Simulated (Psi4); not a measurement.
# C3H9B (trimethylborane): a chain of runs

We compute a geometry optimisation (singlet C3H9B, BLYP/6-31G**), then the energy (doublet C3H9B+, UBLYP/6-31G**), then the energy (doublet C3H9B+, UBLYP/6-31G**), then a single-point energy (doublet C3H9B+, UBLYP/6-31G**), then a structure relaxation (doublet C3H9B+, UBLYP/6-31G**), then a structure relaxation (doublet C3H9B+, UBLYP/6-31G**), then a structure relaxation (doublet C3H9B+, UBLYP/6-31G**) of C3H9B. 

Program for the calculation: Psi4 1.11.

## Step 1: The structure to begin with

The species is C3H9B (13 atoms), meant as a singlet with charge 0. SMILES: `CB(C)C`. Geometry: relaxed at PBE0-D4/def2-TZVP. The run starts from this shape.

Bond lengths: C1–B2 1.569 Å, B2–C3 1.568 Å, B2–C4 1.568 Å, C1–H5 1.092 Å, C1–H6 1.095 Å, C1–H7 1.099 Å, C3–H8 1.094 Å, C3–H9 1.092 Å, C3–H10 1.101 Å, C4–H11 1.094 Å, C4–H12 1.100 Å, C4–H13 1.092 Å. Some angles: C1–B2–C3 119.6°, C1–B2–C4 120.3°, C3–B2–C4 120.1°, B2–C1–H5 115.4°, B2–C1–H6 111.8°, B2–C1–H7 107.7°, B2–C3–H8 113.1°, B2–C3–H9 115.1°, B2–C3–H10 106.4°, B2–C4–H11 112.6°.

## Step 2: A geometry optimisation at BLYP/6-31G(d,p) (density fitting, Cartesian functions) (run 1)

The input, job.py:

```python
import psi4

psi4.set_memory(1600000000)
psi4.set_num_threads(1)
psi4.core.set_output_file('run.log', False)

mol = psi4.geometry("""
C
B 1 1.56917
C 2 1.568153 1 119.60828
C 2 1.568325 3 120.07436 1 -178.93464
H 1 1.091944 2 115.38602 3 168.45218
H 1 1.095321 5 109.01357 2 126.71586
H 1 1.099253 5 107.53656 6 113.13556
H 3 1.094069 2 113.09542 4 -35.78341
H 3 1.092399 8 109.42871 2 129.76287
H 3 1.10057 9 106.82686 8 -113.44477
H 4 1.094304 2 112.61577 3 -138.31988
H 4 1.100138 11 105.11198 2 116.20353
H 4 1.092247 11 109.30355 12 114.57416
""")

energy_value = psi4.optimize('blyp/6-31G**', molecule=mol)
print(f'blyp/6-31G** energy: {energy_value:.10f} Eh')
mol.save_xyz_file('final.xyz', False)
```

Command:

```sh
python job.py
```

run.log:

```text
gradient() will perform analytic gradient computation.

   => Loading Basis Set <=

    Name: 6-31G**
    Role: ORBITAL
    Keyword: BASIS

         ---------------------------------------------------------
                                   SCF
                              RKS Reference
                        1 Threads,   1525 MiB Core
         ---------------------------------------------------------

  ==> Geometry <==

    Molecular point group: c1
    Full point group: C1

    Geometry (in Angstrom), charge = 0, multiplicity = 1:

       Center              X                  Y                   Z               Mass
    ------------   -----------------  -----------------  -----------------  -----------------
         C           -0.008463164082     0.003214317551    -1.568015897807    12.000000000000
         B           -0.008463164082     0.003214317551     0.001154102193    11.009305360000
         C           -0.008463164082    -1.360174813835     0.775927558003    12.000000000000
[... 9 lines of this table left out ...]
         H           -0.174857101220     1.270116966600     1.864418094524     1.007825032230

  Running in c1 symmetry.

  Rotational constants: A =      0.24573  B =      0.24371  C =      0.13104 [cm^-1]
  Rotational constants: A =   7366.75675  B =   7306.14340  C =   3928.39112 [MHz]
  Nuclear repulsion =  112.807458477514444

  Charge       = 0
  Multiplicity = 1
  Electrons    = 32
  Nalpha       = 16
  Nbeta        = 16

  ==> Algorithm <==

  SCF Algorithm Type is DF.
  DIIS enabled.
  MOM disabled.
  Fractional occupation disabled.
  Guess Type is SAD.
  Energy threshold   = 1.00e-08
  Density threshold  = 1.00e-08
  Integral threshold = 1.00e-12

  ==> Primary Basis <==

  Basis Set: 6-31G**
    Blend: 6-31G**
    Number of shells: 51
    Number of basis functions: 105
    Number of Cartesian functions: 105
    Spherical Harmonics?: false
    Max angular momentum: 2

  ==> DFT Potential <==

   => LibXC <=

    Version 7.1.2

   => Composite Functional: BLYP <=

    BLYP GGA Exchange-Correlation Functional

    Deriv               =              1
    GGA                 =           TRUE
    Meta                =          FALSE

    Exchange Hybrid     =          FALSE
    MP2 Hybrid          =          FALSE

   => Exchange Functionals <=

    1.0000     XC_GGA_X_B88

   => Correlation Functionals <=

    1.0000     XC_GGA_C_LYP

   => LibXC Density Thresholds  <==

    XC_GGA_C_LYP:  1.00E-14
    XC_GGA_X_B88:  1.00E-15

   => Molecular Quadrature <=

    Radial Scheme          =       TREUTLER
    Pruning Scheme         =           NONE
    Nuclear Scheme         =       TREUTLER

    Blocking Scheme        =         OCTREE
    BS radius alpha        =              1
    Pruning alpha          =              1
    Radial Points          =             75
    Spherical Points       =            302
    Total Points           =         277602
    Total Blocks           =           2128
    Max Points             =            256
    Max Functions          =            105
    Weights Tolerance      =       1.00E-15

   => Loading Basis Set <=

    Name: (6-31G** AUX)
    Role: JKFIT
    Keyword: DF_BASIS_SCF

  ==> Integral Setup <==

  DFHelper Memory: AOs need 0.049 GiB; user supplied 0.470 GiB.
  SCF_SUBTYPE=INCORE selected. In-core MEM_DF algorithm will be used.
  Using in-core AOs.

  ==> MemDFJK: Density-Fitted J/K Matrices <==

    J tasked:                   Yes
    K tasked:                    No
    wK tasked:                   No
    Memory [MiB]:               481
    Algorithm:                 Core
    Schwarz Cutoff:           1E-12
    Mask sparsity (%):       2.2494
    Fitting Condition:        1E-10

   => Auxiliary Basis Set <=

  Basis Set: (6-31G** AUX)
    Blend: CC-PVDZ-JKFIT
    Number of shells: 177
    Number of basis functions: 549
    Number of Cartesian functions: 549
    Spherical Harmonics?: false
    Max angular momentum: 3

  Cached 100.0% of DFT collocation blocks in 0.648 [GiB].

  Minimum eigenvalue in the overlap matrix is 5.3549531737E-03.
  Reciprocal condition number of the overlap matrix is 7.5148203963E-04.
    Using symmetric orthogonalization.

  ==> Pre-Iterations <==

  SCF Guess: Superposition of Atomic Densities via on-the-fly atomic UHF (no occupation information).

   -------------------------
    Irrep   Nso     Nmo
   -------------------------
     A        105     105
   -------------------------
    Total     105     105
   -------------------------

  ==> Iterations <==

                           Total Energy        Delta E     RMS |[F,P]|

   @DF-RKS iter SAD:  -143.70803662058907   -1.43708e+02   0.00000e+00
   @DF-RKS iter   1:  -143.78764463384678   -7.96080e-02   1.11769e-02 DIIS/ADIIS
   @DF-RKS iter   2:  -143.09285930881450    6.94785e-01   1.43052e-02 DIIS/ADIIS
   @DF-RKS iter   3:  -144.50211562486027   -1.40926e+00   6.54509e-04 DIIS/ADIIS
   @DF-RKS iter   4:  -144.50360128731359   -1.48566e-03   5.14781e-04 DIIS/ADIIS
   @DF-RKS iter   5:  -144.50534876075542   -1.74747e-03   2.47383e-05 DIIS
   @DF-RKS iter   6:  -144.50535210729834   -3.34654e-06   3.48075e-06 DIIS
   @DF-RKS iter   7:  -144.50535217929706   -7.19987e-08   1.13198e-06 DIIS
   @DF-RKS iter   8:  -144.50535218708001   -7.78294e-09   3.95055e-07 DIIS
   @DF-RKS iter   9:  -144.50535218798342   -9.03412e-10   1.17737e-07 DIIS
   @DF-RKS iter  10:  -144.50535218806135   -7.79323e-11   2.10830e-08 DIIS
   @DF-RKS iter  11:  -144.50535218806408   -2.72848e-12   3.88013e-09 DIIS
  Energy and wave function converged.

  ==> Post-Iterations <==

[... 29 lines left out ...]
  @DF-RKS Final Energy:  -144.50535218806408
[... 8 lines left out ...]
    VV10 Nonlocal Energy =                  0.0000000000000000
[... 139 lines left out ...]
	                                 ==> Convergence Check <==
[... 150 lines left out ...]
   @DF-RKS iter   0:  -144.47358132025153   -1.44474e+02   4.22701e-04
[... 5 lines left out ...]
   @DF-RKS iter   6:  -144.50630259206994   -8.08910e-10   6.94844e-08 DIIS
[... 19 lines left out ...]
    Nuclear Repulsion Energy =            111.5988674225164914
[... 5 lines left out ...]
    Total Energy =                       -144.5063025921022870
[... 109 lines left out ...]
	Measures of convergence in internal coordinates in au.
[... 101 lines left out ...]
   @DF-RKS iter   1:  -144.50630681422027   -3.09579e-04   4.47370e-06 DIIS
[... 5 lines left out ...]
  Energy and wave function converged.
[... 19 lines left out ...]
    DFT Exchange-Correlation Energy =     -23.5788604842371363
[... 19 lines left out ...]
 Dipole Z            :          0.0138006           -0.0181027           -0.0043021
[... 171 lines left out ...]
    Weights Tolerance      =       1.00E-15
[... 36 lines left out ...]
   @DF-RKS iter   4:  -144.50630868056209   -1.97684e-09   1.29218e-07 DIIS
[... 19 lines left out ...]
    Nuclear Repulsion Energy =            111.6186147871293031
[... 5 lines left out ...]
    Total Energy =                       -144.5063086806652564
[... 109 lines left out ...]
	Measures of convergence in internal coordinates in au.
[... 118 lines left out ...]
   @DF-RKS iter   1:  -144.50631004252577   -2.95914e-05   2.36141e-06 DIIS
[... 5 lines left out ...]
  Energy and wave function converged.
[... 19 lines left out ...]
    DFT Exchange-Correlation Energy =     -23.5789026441032767
[... 19 lines left out ...]
 Dipole Z            :          0.0132058           -0.0175827           -0.0043769
[... 171 lines left out ...]
    Weights Tolerance      =       1.00E-15
[... 25 lines left out ...]
   @DF-RKS iter   4:  -144.50631238890037   -3.70841e-09   2.33944e-07 DIIS
[... 16 lines left out ...]
  @DF-RKS Final Energy:  -144.50631238923683
[... 8 lines left out ...]
    VV10 Nonlocal Energy =                  0.0000000000000000
[... 108 lines left out ...]
	                                 ==> Convergence Check <==
[... 119 lines left out ...]
   @DF-RKS iter   0:  -144.50416290873113   -1.44504e+02   2.87555e-04
[... 5 lines left out ...]
   @DF-RKS iter   6:  -144.50631269859372   -5.84578e-10   6.27196e-08 DIIS
[... 19 lines left out ...]
    Nuclear Repulsion Energy =            111.5923812367957311
[... 5 lines left out ...]
    Total Energy =                       -144.5063126986171937
[... 170 lines left out ...]
	                                 ==> Convergence Check <==
[... 119 lines left out ...]
   @DF-RKS iter   0:  -144.50544513429944   -1.44505e+02   1.84033e-04
[... 5 lines left out ...]
   @DF-RKS iter   6:  -144.50633130099416   -2.52527e-10   2.46585e-08 DIIS
[... 19 lines left out ...]
    One-Electron Energy =                -413.5185444873656024
[... 19 lines left out ...]
 Dipole X            :          0.0028336           -0.0029460           -0.0001125
[... 99 lines left out ...]
	   Step    Total Energy     Delta E     Max Force     RMS Force      Max Disp      RMS Disp
[... 108 lines left out ...]
   @DF-RKS iter   2:  -144.50632649951712   -4.36310e-08   2.56074e-06 DIIS
[... 11 lines left out ...]
    Final Occupation by Irrep:
[... 13 lines left out ...]
    Empirical Dispersion Energy =           0.0000000000000000
[... 61 lines left out ...]
    Weights Tolerance      =       1.00E-15
[... 159 lines left out ...]
                           Total Energy        Delta E     RMS |[F,P]|
[... 6 lines left out ...]
   @DF-RKS iter   5:  -144.50632494449417   -8.00412e-10   8.34110e-08 DIIS
[... 19 lines left out ...]
    Nuclear Repulsion Energy =            111.5989932078112759
[... 5 lines left out ...]
    Total Energy =                       -144.5063249445345832
[... 109 lines left out ...]
	Measures of convergence in internal coordinates in au.
[... 112 lines left out ...]
   @DF-RKS iter   1:  -144.50633000926300   -2.43089e-05   1.80490e-06 DIIS
[... 5 lines left out ...]
  Energy and wave function converged.
[... 18 lines left out ...]
    Virtual:

      17A     -0.026903    18A      0.073395    19A      0.123287
      20A      0.123441    21A      0.136674    22A      0.137966
      23A      0.143986    24A      0.144463    25A      0.154388
[... 26 lines of this table left out ...]
     104A      4.484934   105A      4.485398

    Final Occupation by Irrep:
              A
    DOCC [    16 ]
    NA   [    16 ]
    NB   [    16 ]

  @DF-RKS Final Energy:  -144.50633002999015

   => Energetics <=

    Nuclear Repulsion Energy =            111.5978443716497850
    One-Electron Energy =                -413.5222152214874995
    Two-Electron Energy =                 180.9969153224542993
    DFT Exchange-Correlation Energy =     -23.5788745026067446
    Empirical Dispersion Energy =           0.0000000000000000
    VV10 Nonlocal Energy =                  0.0000000000000000
    Total Energy =                       -144.5063300299901528

Computation Completed

Properties will be evaluated at   0.000000,   0.000000,   0.000000 [a0]

Properties computed using the SCF density matrix

 Multipole Moments:

 ------------------------------------------------------------------------------------
     Multipole            Electronic (a.u.)      Nuclear  (a.u.)        Total (a.u.)
 ------------------------------------------------------------------------------------

 L = 1.  Multiply by 2.5417464519 to convert [e a0] to [Debye]
 Dipole X            :         -0.0036081            0.0045491            0.0009410
 Dipole Y            :          0.0021477           -0.0030926           -0.0009448
 Dipole Z            :          0.0035881           -0.0049636           -0.0013755
 Magnitude           :                                                    0.0019158

 ------------------------------------------------------------------------------------

	total time  =          6 seconds =       0.10 minutes

         ------------------------------------------------------------
                                   SCF GRAD
         ------------------------------------------------------------

  ==> Geometry <==

    Molecular point group: c1
    Full point group: C1

    Geometry (in Angstrom), charge = 0, multiplicity = 1:

       Center              X                  Y                   Z               Mass
    ------------   -----------------  -----------------  -----------------  -----------------
         C           -0.000398272595     0.000246438401    -1.585847872630    12.000000000000
         B           -0.000398272595     0.000246438401     0.000296750195    11.009305360000
         C           -0.000398272595    -1.373862953162     0.792394495894    12.000000000000
[... 9 lines of this table left out ...]
         H           -0.044534768963     1.291547367940     1.891231908659     1.007825032230

  Nuclear repulsion =  111.597844371649799

   => Molecular Quadrature <=

    Radial Scheme          =       TREUTLER
    Pruning Scheme         =           NONE
    Nuclear Scheme         =       TREUTLER

    Blocking Scheme        =         OCTREE
    BS radius alpha        =              1
    Pruning alpha          =              1
    Radial Points          =             75
    Spherical Points       =            302
    Total Points           =         277825
    Total Blocks           =           2142
    Max Points             =            256
    Max Functions          =            105
    Weights Tolerance      =       1.00E-15

  -Total Gradient:
     Atom            X                  Y                   Z
    ------   -----------------  -----------------  -----------------
       1       -0.000014014274     0.000012240073     0.000038833140
       2        0.000009281372     0.000009515632    -0.000054714296
       3       -0.000005345201    -0.000062564625     0.000015882290
[... 9 lines of this table left out ...]
      13        0.000001649658    -0.000012878787    -0.000005029085

	total time  =          3 seconds =       0.05 minutes

    			-----------------------------------------

    			 OPTKING 3.0: for geometry optimizations

    			        with contributions from

    			-----------------------------------------

	                            ===> Fragment 1 <==

	 Z (Atomic Numbers)          Masses                          Geom
	       6.000000            12.000000         -0.00075263  0.00046570 -2.99681816
	       5.000000            11.009305         -0.00075263  0.00046570  0.00056078
	       6.000000            12.000000         -0.00075263 -2.59622472  1.49740858
[... 9 lines of this table left out ...]
	       1.000000             1.007825         -0.08415852  2.44067080  3.57391035

	 - Coordinate -           - BOHR/RAD -       - ANG/DEG -
	 R(1,2)           =         2.997379           1.586145
	 R(1,5)           =         2.081756           1.101618
	 R(1,6)           =         2.090841           1.106425
[... 47 lines of this table left out ...]
	 D(4,2,3,10)      =         1.128336          64.648868

	        --- Internal Coordinate Step in ANG or DEG, aJ/ANG or AJ/DEG ---
	-------------------------------------------------------------------------------
	           Coordinate      Previous         Force          Change          New
	           ----------      --------        ------          ------        ------
	               R(1,2)       1.58614        0.00033        0.00007       1.58622
	               R(1,5)       1.10162        0.00006        0.00001       1.10163
	               R(1,6)       1.10643        0.00000        0.00001       1.10643
[... 47 lines of this table left out ...]
	          D(4,2,3,10)      64.64887        0.00000        0.01274      64.66161
	-------------------------------------------------------------------------------

	                                 ==> Convergence Check <==

	Measures of convergence in internal coordinates in au.

	Criteria marked as inactive (o), active & met (*), and active & unmet ( ).

	----------------------------------------------------------------------------------------------
	   Step    Total Energy     Delta E     Max Force     RMS Force      Max Disp      RMS Disp
	----------------------------------------------------------------------------------------------
	  Convergence Criteria     1.00e-06 *    3.00e-04 *             o    1.20e-03 *             o
	----------------------------------------------------------------------------------------------
	    16    -144.50633003   -5.09e-06      4.25e-05 *    1.24e-05 o    5.72e-04 *    2.23e-04 o  ~
	----------------------------------------------------------------------------------------------

Next Geometry in Ang
	Fragment 1 (Ang)

	    C  -0.0003115031   0.0002111677  -1.5858325856
	    B  -0.0003170822   0.0002981969   0.0003841590
	    C  -0.0003474404  -1.3738011366   0.7923411631
[... 9 lines of this table left out ...]
	    H  -0.0442467938   1.2917418282   1.8913415686

    Final optimized geometry and variables:
    Molecular point group: c1
    Full point group: C1

    Geometry (in Angstrom), charge = 0, multiplicity = 1:

    C
    B             1    1.586145
    C             2    1.586063      1  119.961060
    C             2    1.586052      3  120.027328      1 -179.950485
    H             1    1.101618      2  115.726220      3  176.652276
[... 7 lines of this table left out ...]
    H             4    1.101630     11  108.346845     12  114.675538

[set-up sections that repeat, and orbital energies of the middle runs, are left out above]
```

Standard output:

```text
Some dependencies such as QCElemental have not yet finished migration to pydantic v2. If issues are encountered please downgrade pydantic or upgrade QCElemental as appropriate
	Previous geometry is closer to target in internal coordinates, so using that one.

	Best geometry has RMS(Delta(q)) = 4.99e-07

	Previous geometry is closer to target in internal coordinates, so using that one.

	Best geometry has RMS(Delta(q)) = 9.80e-06

	Energy ratio indicates iffy step.
	Intrafrag trust radius decreased to   0.25.
	Previous geometry is closer to target in internal coordinates, so using that one.

	Best geometry has RMS(Delta(q)) = 7.15e-06

	Energy has increased in a minimization.
	Energy ratio indicates iffy step.
	Intrafrag trust radius decreased to  0.188.
	Energy has increased in a minimization.
	Energy ratio indicates iffy step.
	Intrafrag trust radius decreased to   0.25.
	Energy has increased in a minimization.
	Energy ratio indicates iffy step.
	Intrafrag trust radius decreased to 0.0625.
	Energy has increased in a minimization.
	Energy ratio indicates iffy step.
	Intrafrag trust radius decreased to 0.0156.
	Denominators (dg)(dq) or (dq)(dq) are very small.
	Skipping Hessian update for step 15.
Optimizer: Optimization complete!
blyp/6-31G** energy: -144.5063300300 Eh
```

It took 2.9 min on 1 thread of Intel Xeon Platinum 8175M at 2.50GHz (Skylake/Cascade Lake), shared host; peak memory 1.1 GiB.

Steps, from the record of the run:

```tsv
step	energy from the first frame kept (eV)	largest force (eV/Å)
0	0.0000	0.3186
1	-0.0259	0.0409
2	-0.0260	0.0140
3	-0.0260	0.0109
4	-0.0261	0.0095
5	-0.0261	0.0108
6	-0.0261	0.0211
7	-0.0264	0.0242
8	-0.0263	0.0110
9	-0.0264	0.0043
10	-0.0265	0.0054
11	-0.0267	0.0051
12	-0.0266	0.0069
13	-0.0265	0.0035
14	-0.0265	0.0041
15	-0.0266	0.0033
```

After the run. Bond lengths: C1–B2 1.586 Å, B2–C3 1.586 Å, B2–C4 1.586 Å, C1–H5 1.102 Å, C1–H6 1.106 Å, C1–H7 1.107 Å, C3–H8 1.106 Å, C3–H9 1.102 Å, C3–H10 1.108 Å, C4–H11 1.106 Å, C4–H12 1.108 Å, C4–H13 1.102 Å. Some angles: C1–B2–C3 120.0°, C1–B2–C4 120.0°, C3–B2–C4 120.0°, B2–C1–H5 115.7°, B2–C1–H6 110.5°, B2–C1–H7 109.4°, B2–C3–H8 111.1°, B2–C3–H9 115.7°, B2–C3–H10 108.8°, B2–C4–H11 110.7°.

(Part 1 of 4 ends here.)
